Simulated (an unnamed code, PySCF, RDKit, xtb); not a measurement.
# Solving C2H5AlB+, step by step, part 2 of 2

Task: start from the formula C2H5AlB+ (charge +1), draw up candidate structures, narrow them down in stages, and characterise the one that lies lowest at 400 K.

xtb, the unnamed code and PySCF; isolated molecules. The steps go on from the part before.

### Step 11. Putting it together

Energies in kcal/mol from c362a; G adds the thermal terms to the CCSD(T)/def2-TZVP energy. The columns left of the relaxed level are at the tight-binding geometries.

| label | SMILES | spin | GFN2-xTB | HF/STO-3G | r2SCAN-D4/def2-SVP | B3LYP-D3(BJ)/def2-SVP | HF/def2-TZVP | MP2/def2-TZVP | CCSD(T)/def2-TZVP | G | share at equilibrium | T1 |
| --- | --- | --- | --- | --- | --- | --- | --- | --- | --- | --- | --- | --- |
| c362a | [CH3][B][CH2][Al] ‡ | singlet | 0.0 | 0.0 | 0.0 | 0.0 | 0.0 | 0.0 | 0.0 | 0.0 | 100.0 % | 0.015 |
| c639a | [CH3][B][CH][AlH] ‡ | singlet | -11.3 | 15.4 | 10.3 | 14.0 | 11.4 | 9.2 | 12.4 | 11.4 | < 0.1 % | 0.013 |
| c818a | B=[CH][Al+][CH3] | singlet | -18.0 | 15.3 | 17.0 | 19.3 | 15.3 | 11.9 | 15.2 | 13.5 | < 0.1 % | 0.014 |

‡ marks the bonded skeleton alone, with all bonds drawn single: no Lewis structure was assigned that passes a check against the bond lengths.

Lowest found: c362a, `[CH3][B][CH2][Al]` ‡, a singlet of point group C1. Bond lengths: C2–Al3 2.259 Å, C1–B4 1.499 Å, C2–B4 1.431 Å, C1–H5 1.108 Å, C1–H6 1.105 Å, C1–H7 1.104 Å, C2–H8 1.106 Å, C2–H9 1.106 Å. Some angles: Al3–C2–B4 119.0°, C1–B4–C2 176.2°, Al3–C2–H8 98.5°, Al3–C2–H9 98.3°, B4–C2–H8 114.0°, B4–C2–H9 113.9°, B4–C1–H5 108.4°, B4–C1–H6 110.9°, B4–C1–H7 112.9°, H8–C2–H9 111.4°.

```xyz
9

C    -1.5978   -0.0891    0.9775
C    -0.4923    0.7992   -1.5841
Al    1.7332    1.1748   -1.6690
B    -1.0741    0.3547   -0.3551
H    -2.0560    0.7848    1.4820
H    -2.3937   -0.8459    0.8557
H    -0.8088   -0.4917    1.6359
H    -0.8386    1.7978   -1.9095
H    -0.5603    0.0604   -2.4043
```

‡ marks the bonded skeleton alone, with all bonds drawn single: no Lewis structure was assigned that passes a check against the bond lengths.

### Step 12. Density, orbitals and dipole (PBE0/def2-TZVPD)

The input, input.yaml:

```yaml
crystal:
  periodic: [false, false, false]
  atoms:
    - {symbol: C, position_ang: [-1.597790, -0.089051, 0.977459]}
    - {symbol: C, position_ang: [-0.492250, 0.799184, -1.584058]}
    - {symbol: Al, position_ang: [1.733193, 1.174783, -1.668998]}
    - {symbol: B, position_ang: [-1.074127, 0.354678, -0.355099]}
    - {symbol: H, position_ang: [-2.056026, 0.784778, 1.482015]}
    - {symbol: H, position_ang: [-2.393696, -0.845912, 0.855720]}
    - {symbol: H, position_ang: [-0.808823, -0.491746, 1.635948]}
    - {symbol: H, position_ang: [-0.838585, 1.797753, -1.909535]}
    - {symbol: H, position_ang: [-0.560314, 0.060435, -2.404344]}
basis:
  gaussian:
    orbitals: def2-TZVPD
total_charge: 1
hamiltonian:
  xc: {name: PBE0}
output:
  forces: true
  orbitals: {seedname: orbitals}
```

Run with:

```console
$ dft run input.yaml --threads 2 --pin off --max-ram 4350MiB --events-out events.jsonl --progress --plain --runs-dir runs
```

Standard output (excerpt; [...] marks lines left out):

```text
Warning: RAYON_NUM_THREADS=2 ignored (pool sized by the plan → 2); use --threads N
Functional definition: PBE0
  name "PBE0"
[...]
1062 factors; their error is unknown
[...]
mean field -9415.31536966 eV, -346.0064579051 hartree, gradient 2.4e-5 eV, S^2 0.000000; 0 other end points of the search recorded, 0 dependent functions left out
[...]
reference -9415.31540076 eV, -346.0064590478 hartree; 17, 17 occupied and 182, 182 virtual orbitals, 1062 factors
[...]
Atom 4 at    -2.056026     0.784778     1.482015 Å, force     0.119678    -0.231445    -0.122995 eV/Å
Atom 5 at    -2.393696    -0.845912     0.855720 Å, force     0.218354     0.205916     0.038602 eV/Å
Atom 6 at    -0.808823    -0.491746     1.635948 Å, force    -0.221303     0.112052    -0.179270 eV/Å
Atom 7 at    -0.838585     1.797753    -1.909535 Å, force     0.108355    -0.257468     0.078990 eV/Å
Atom 8 at    -0.560314     0.060435    -2.404344 Å, force     0.035862     0.198416     0.207183 eV/Å
Dipole moment:    -0.003419     0.000539     0.027961 e Å
```

Wall time 9 s (2 threads of Intel Xeon at 2.50GHz (Skylake/Cascade Lake), shared host).

### Step 13. Frequencies after a tight-binding relaxation (GFN2-xTB)

The input, start.xyz:

```xyz
9
c362a
C     -1.597790    -0.089051     0.977459
C     -0.492250     0.799184    -1.584058
Al     1.733193     1.174783    -1.668998
B     -1.074127     0.354678    -0.355099
H     -2.056026     0.784778     1.482015
H     -2.393696    -0.845912     0.855720
H     -0.808823    -0.491746     1.635948
H     -0.838585     1.797753    -1.909535
H     -0.560314     0.060435    -2.404344
```

Run with:

```console
$ xtb start.xyz --gfn 2 --ohess tight --chrg 1
```

Standard output (excerpt; [...] marks lines left out):

```text
[...]
         ::                     SUMMARY                     ::
         :::::::::::::::::::::::::::::::::::::::::::::::::::::
         :: total energy              -8.595202179565 Eh    ::
         :: gradient norm              0.000071086093 Eh/a0 ::
         :: HOMO-LUMO gap              1.763336291163 eV    ::
         ::.................................................::
         :: SCC energy                -8.731207584850 Eh    ::
         :: -> isotropic ES            0.108401513711 Eh    ::
         :: -> anisotropic ES         -0.010714190229 Eh    ::
         :: -> anisotropic XC          0.001652229007 Eh    ::
         :: -> dispersion             -0.003816051045 Eh    ::
         :: repulsion energy           0.136005405285 Eh    ::
         :: add. restraining           0.000000000000 Eh    ::
         :: total charge               1.000000000000 e     ::
         :::::::::::::::::::::::::::::::::::::::::::::::::::::
[...]
          | TOTAL ENERGY               -8.595202179560 Eh   |
          | TOTAL ENTHALPY             -8.526722553678 Eh   |
          | TOTAL FREE ENERGY          -8.564032252511 Eh   |
          | GRADIENT NORM               0.000071109148 Eh/α |
[...]
```

### Step 14. Electronic excitations (TD-CAM-B3LYP/def2-SVPD)

An in-house driver calls PySCF's response routines at TD-CAM-B3LYP/def2-SVPD; it has no typed input.

Standard output:

```text
coarse grid: 7984 points
cycle   1  E = -345.9073678931  dE =  3.845e-01  |g| = 3.339e-01  |ddm| = 3.709e+00
cycle   2  E = -345.9214724944  dE = -1.410e-02  |g| = 2.658e-01  |ddm| = 8.828e-01
cycle   3  E = -345.9397414926  dE = -1.827e-02  |g| = 4.108e-02  |ddm| = 3.536e-01
cycle   4  E = -345.9402126806  dE = -4.712e-04  |g| = 1.466e-02  |ddm| = 9.764e-02
cycle   5  E = -345.9402711470  dE = -5.847e-05  |g| = 2.695e-03  |ddm| = 2.380e-02
cycle   6  E = -345.9402737096  dE = -2.563e-06  |g| = 6.218e-04  |ddm| = 6.847e-03
final grid: 72376 points
cycle   7  E = -345.9962606846  dE = -1.312e-05  |g| = 2.602e-03  |ddm| = 3.761e-02
cycle   8  E = -345.9962612448  dE = -5.602e-07  |g| = 2.154e-03  |ddm| = 7.042e-03
cycle   9  E = -345.9962623965  dE = -1.152e-06  |g| = 9.591e-05  |ddm| = 2.735e-03
cycle  10  E = -345.9962624003  dE = -3.802e-09  |g| = 6.231e-05  |ddm| = 3.350e-04
cycle  11  E = -345.9962624017  dE = -1.353e-09  |g| = 1.518e-05  |ddm| = 9.037e-05
cycle  12  E = -345.9962624018  dE = -1.600e-10  |g| = 3.805e-06  |ddm| = 4.567e-05
converged SCF energy = -345.9962624018

Static polarisability (au): isotropic 74.499, principal 56.870 62.491 104.136

Singlet excitations
state   eV       nm        f      main configurations
  1   3.9395    314.7   0.00114   H->L+2 0.62, H->L+1 0.32
  2   4.0591    305.4   0.05648   H->L 0.97
  3   4.2445    292.1   0.09480   H->L+1 0.65, H->L+2 0.33
  4   5.4252    228.5   0.60765   H->L+3 0.93
  5   6.4379    192.6   0.29278   H->L+4 0.91
  6   7.4960    165.4   0.00410   H-1->L+2 0.59, H-1->L+1 0.32
  7   7.6940    161.1   0.22946   H->L+5 0.49, H-1->L 0.23, H->L+6 0.16
  8   7.9087    156.8   0.03728   H-2->L+2 0.57, H-2->L+1 0.20, H-1->L+2 0.09

Triplet excitations (Tamm-Dancoff, eV): 2.6510 2.7269 3.7639
```

The roots found:

| excited state | energy (eV) | strength |
| --- | --- | --- |
| 1 | 3.939 | 0.0011 |
| 2 | 4.059 | 0.0565 |
| 3 | 4.245 | 0.0948 |
| 4 | 5.425 | 0.6077 |
| 5 | 6.438 | 0.2928 |
| 6 | 7.496 | 0.0041 |
| 7 | 7.694 | 0.2295 |
| 8 | 7.909 | 0.0373 |

### Step 15. NMR shieldings (GIAO PBE0/pcSseg-1)

An in-house driver calls PySCF's response routines at GIAO PBE0/pcSseg-1; it has no typed input.

Standard output:

```text
coarse grid: 7984 points
cycle   1  E = -345.8778339741  dE =  3.461e-01  |g| = 3.964e-01  |ddm| = 2.502e+00
cycle   2  E = -345.8724429534  dE =  5.391e-03  |g| = 4.179e-01  |ddm| = 7.191e-01
cycle   3  E = -345.9179433488  dE = -4.550e-02  |g| = 5.323e-02  |ddm| = 3.281e-01
cycle   4  E = -345.9186970555  dE = -7.537e-04  |g| = 2.001e-02  |ddm| = 6.913e-02
cycle   5  E = -345.9188026239  dE = -1.056e-04  |g| = 3.549e-03  |ddm| = 1.701e-02
cycle   6  E = -345.9188053954  dE = -2.772e-06  |g| = 4.801e-04  |ddm| = 3.892e-03
final grid: 72376 points
cycle   7  E = -345.9402095987  dE = -1.028e-05  |g| = 5.152e-03  |ddm| = 1.440e-02
cycle   8  E = -345.9402087455  dE =  8.531e-07  |g| = 5.447e-03  |ddm| = 7.207e-03
cycle   9  E = -345.9402164644  dE = -7.719e-06  |g| = 1.745e-04  |ddm| = 3.900e-03
cycle  10  E = -345.9402164700  dE = -5.618e-09  |g| = 8.785e-05  |ddm| = 2.646e-04
cycle  11  E = -345.9402164719  dE = -1.925e-09  |g| = 2.283e-05  |ddm| = 7.752e-05
cycle  12  E = -345.9402164720  dE = -1.340e-10  |g| = 4.620e-06  |ddm| = 2.753e-05
converged SCF energy = -345.9402164720

GIAO shielding tensors (ppm)
atom      isotropic    diamagn.    paramagn.     s11        s22        s33       span
  0 C      179.696     258.335     -78.640    161.140    174.658    203.289     42.149
  1 C      127.472     266.571    -139.099     34.153    152.760    195.502    161.349
  2 Al     480.483     788.012    -307.529    321.499    332.175    787.775    466.276
  3 B        2.344     201.156    -198.811    -88.239    -44.273    139.545    227.784
  4 H       29.083      26.860       2.223     25.715     26.138     35.397      9.682
  5 H       28.826      26.848       1.978     25.289     25.871     35.317     10.027
  6 H       29.147      30.756      -1.609     25.633     26.641     35.166      9.533
  7 H       28.080      28.572      -0.492     26.235     27.858     30.147      3.912
  8 H       28.106      29.996      -1.890     26.221     27.883     30.214      3.993
```

Isotropic shieldings (absolute, not shifts):

| atoms | shielding (ppm) |
| --- | --- |
| C1 | 179.7 |
| C2 | 127.5 |
| Al3 | 480.5 |
| B4 | 2.3 |
| H5 | 29.08 |
| H6 | 28.83 |
| H7 | 29.15 |
| H8 | 28.08 |
| H9 | 28.11 |

### Step 16. One electron fewer at the same geometry (PBE0/def2-TZVPD)

input.yaml, as its differences from that of step 12:

```diff
@@ -15,7 +15,7 @@
     orbitals: def2-TZVPD
-total_charge: 1
+total_charge: 2
+magnetization:
+  spin_polarized: true
+  initial_magnetization: 1
 hamiltonian:
-  xc: {name: PBE0}
-output:
-  forces: true
-  orbitals: {seedname: orbitals}
+  xc: pbe0
```

Run with:

```console
$ dft run input.yaml --threads 2 --pin off --max-ram 4350MiB --events-out events.jsonl --progress --plain --runs-dir runs
```

Standard output (excerpt; [...] marks lines left out):

```text
Warning: RAYON_NUM_THREADS=2 ignored (pool sized by the plan → 2); use --threads N
[... 2 set-up lines as earlier in the session ...]
[...]
1062 factors; their error is unknown
[...]
mean field -9402.10357556 eV, -345.5209334271 hartree, gradient 7.8e-5 eV, S^2 0.760678; 0 other end points of the search recorded, 0 dependent functions left out
reference -9402.10361001 eV, -345.5209346932 hartree; 17, 16 occupied and 182, 183 virtual orbitals, 1062 factors
Total energy: -9402.10361001 eV, -345.5209346932 hartree
```

Run time: 12 s. Hardware: 2 threads of Intel Xeon at 2.50GHz (Skylake/Cascade Lake), shared host; peak memory 0.49 GiB.

Difference from the parent: 13.21 eV.

### Step 17. One electron more at the same geometry (PBE0/def2-TZVPD)

input.yaml, as its differences from that of step 16:

```diff
@@ -13,9 +13,5 @@
 basis:
-  gaussian:
-    orbitals: def2-TZVPD
-total_charge: 2
-magnetization:
-  spin_polarized: true
-  initial_magnetization: 1
-hamiltonian:
-  xc: pbe0
+  gaussian: {orbitals: def2-TZVPD}
+magnetization: {spin_polarized: true, initial_magnetization: 1}
+hamiltonian: {xc: {name: PBE0}}
+scf: {lower_state_search: off}
```

Run with:

```console
$ dft run input.yaml --threads 2 --pin off --max-ram 4350MiB --events-out events.jsonl --progress --plain --runs-dir runs
```

Standard output (excerpt; [...] marks lines left out):

```text
Warning: RAYON_NUM_THREADS=2 ignored (pool sized by the plan → 2); use --threads N
[... 2 set-up lines as earlier in the session ...]
[...]
1062 factors; their error is unknown
[...]
mean field -9419.97694273 eV, -346.1777675558 hartree, gradient 2.8e-6 eV, S^2 0.762299; 0 other end points of the search recorded, 0 dependent functions left out
reference -9419.97699840 eV, -346.1777696016 hartree; 18, 17 occupied and 181, 182 virtual orbitals, 1062 factors
Total energy: -9419.97699840 eV, -346.1777696016 hartree
Checks for a lower state left out: stability, starts, cluster_reference, orbital_swaps, neighbouring_geometries, increment
```

It took 21 s on 2 threads of Intel Xeon at 2.50GHz (Skylake/Cascade Lake), shared host; peak memory 0.49 GiB.

Parent less the species with the added electron: 4.66 eV.

### Step 18. The triplet at the same geometry (PBE0/def2-TZVPD)

input.yaml, as its differences from that of step 17:

```diff
@@ -13,5 +13,9 @@
 basis:
-  gaussian: {orbitals: def2-TZVPD}
-magnetization: {spin_polarized: true, initial_magnetization: 1}
-hamiltonian: {xc: {name: PBE0}}
-scf: {lower_state_search: off}
+  gaussian:
+    orbitals: def2-TZVPD
+total_charge: 1
+magnetization:
+  spin_polarized: true
+  initial_magnetization: 2
+hamiltonian:
+  xc: {name: PBE0}
```

Run with:

```console
$ dft run input.yaml --threads 2 --pin off --max-ram 4350MiB --events-out events.jsonl --progress --plain --runs-dir runs
```

Standard output (excerpt; [...] marks lines left out):

```text
Warning: RAYON_NUM_THREADS=2 ignored (pool sized by the plan → 2); use --threads N
[... 2 set-up lines as earlier in the session ...]
[...]
1062 factors; their error is unknown
[...]
mean field -9412.75148366 eV, -345.9122368322 hartree, gradient 5.5e-6 eV, S^2 2.004190; 6 other end points of the search recorded, 0 dependent functions left out
reference -9412.75151827 eV, -345.9122381044 hartree; 18, 16 occupied and 181, 183 virtual orbitals, 1062 factors
Total energy: -9412.75151827 eV, -345.9122381044 hartree
```

Run time: 38 s. Hardware: 2 threads of Intel Xeon at 2.50GHz (Skylake/Cascade Lake), shared host; peak memory 0.68 GiB.

It lies 2.56 eV above the singlet.

### Step 19. Stability of the closed-shell solution (PBE0/def2-SVP)

The input, input.py:

```python
# C2H5AlB
from pyscf import gto, dft

mol = gto.M(
    atom=[
    ('C', (-1.597790, -0.089051, 0.977459)),
    ('C', (-0.492250, 0.799184, -1.584058)),
    ('Al', (1.733193, 1.174783, -1.668998)),
    ('B', (-1.074127, 0.354678, -0.355099)),
    ('H', (-2.056026, 0.784778, 1.482015)),
    ('H', (-2.393696, -0.845912, 0.855720)),
    ('H', (-0.808823, -0.491746, 1.635948)),
    ('H', (-0.838585, 1.797753, -1.909535)),
    ('H', (-0.560314, 0.060435, -2.404344)),
],
    verbose=3,
    charge=1,
    max_memory=3100,
    basis='def2-svp',
)

mf = dft.RKS(mol, xc='pbe0')
mf = mf.density_fit(auxbasis='def2-universal-jkfit')
mf.grids.level = 3
mf.max_cycle = 100
mf.kernel()
if not mf.converged:
    mf = mf.newton().run(mf.mo_coeff, mf.mo_occ)

etot = mf.e_tot
print('E(%s) = %.9f' % ('PBE0', etot))
mo_i, mo_e, stable_i, stable_e = mf.stability(internal=True, external=True, return_status=True)
print('stable: internal', stable_i, 'external', stable_e)
```

Run with:

```console
$ OMP_NUM_THREADS=2 python input.py
```

Standard output:

```text
converged SCF energy = -345.810941115812
E(PBE0) = -345.810941116
<class 'pyscf.df.df_jk.DFRKS'> wavefunction is stable in the internal stability analysis
<class 'pyscf.df.df_jk.DFRKS'> wavefunction is stable in the real -> complex stability analysis
<class 'pyscf.df.df_jk.DFRKS'> wavefunction is stable in the RHF/RKS -> UHF/UKS stability analysis
stable: internal True external True
```

### Step 20. Results

What follows sums up all 2 parts.

```
                                                        quantity                                                                     value
                                          lowest structure found                                          [CH3][B][CH2][Al] ‡, singlet, C1
                                                   next finalist                   [CH3][B][CH][AlH] ‡, singlet, 11.4 kcal/mol higher in G
                       share at equilibrium, among the finalists                                                                   100.0 %
                                            CPU time of all runs                                                                    34 min
harmonic wavenumbers, lowest and highest (B3LYP-D3(BJ)/def2-SVP)                                                          27 and 3112 cm⁻¹
                             rotational constants, same geometry                                             0.6109, 0.07653, 0.06985 cm⁻¹
                                   HOMO energy (PBE0/def2-TZVPD)                                                                 -11.24 eV
                                   LUMO energy (PBE0/def2-TZVPD)                                                                  -6.32 eV
                                 HOMO–LUMO gap (PBE0/def2-TZVPD)                                                                   4.93 eV
                      lowest excitation (TD-CAM-B3LYP/def2-SVPD)                                                       3.94 eV (f = 0.001)
                    strongest of the states computed, same level                                                       5.43 eV (f = 0.608)
             lowest triplet excitation, same level, Tamm-Dancoff                                                                   2.65 eV
                                      vertical ionisation energy                                                                  13.21 eV
                  vertical recombination energy (electron added)                                                                   4.66 eV
                                   vertical triplet less singlet                                                                  +2.56 eV
```

In words: `[CH3][B][CH2][Al]` ‡ comes out lowest. The margin of 11.4 kcal/mol over the next finalist is beyond the usual error of the last level; it says nothing of structures that weren't ranked. HF/STO-3G, r2SCAN-D4/def2-SVP, B3LYP-D3(BJ)/def2-SVP, HF/def2-TZVP and MP2/def2-TZVP already put its bonding pattern lowest among the structures in one piece; GFN2-xTB favours the singlet B=[CH][Al+][CH3]. 7 minima inside the window were never screened. The search is not exhaustive (a finite list of starts, one conformer a finalist), so a lower isomer can't be ruled out. Patterns outside the rules of the enumeration were met only by chance.

‡ marks the bonded skeleton alone, with all bonds drawn single: no Lewis structure was assigned that passes a check against the bond lengths.
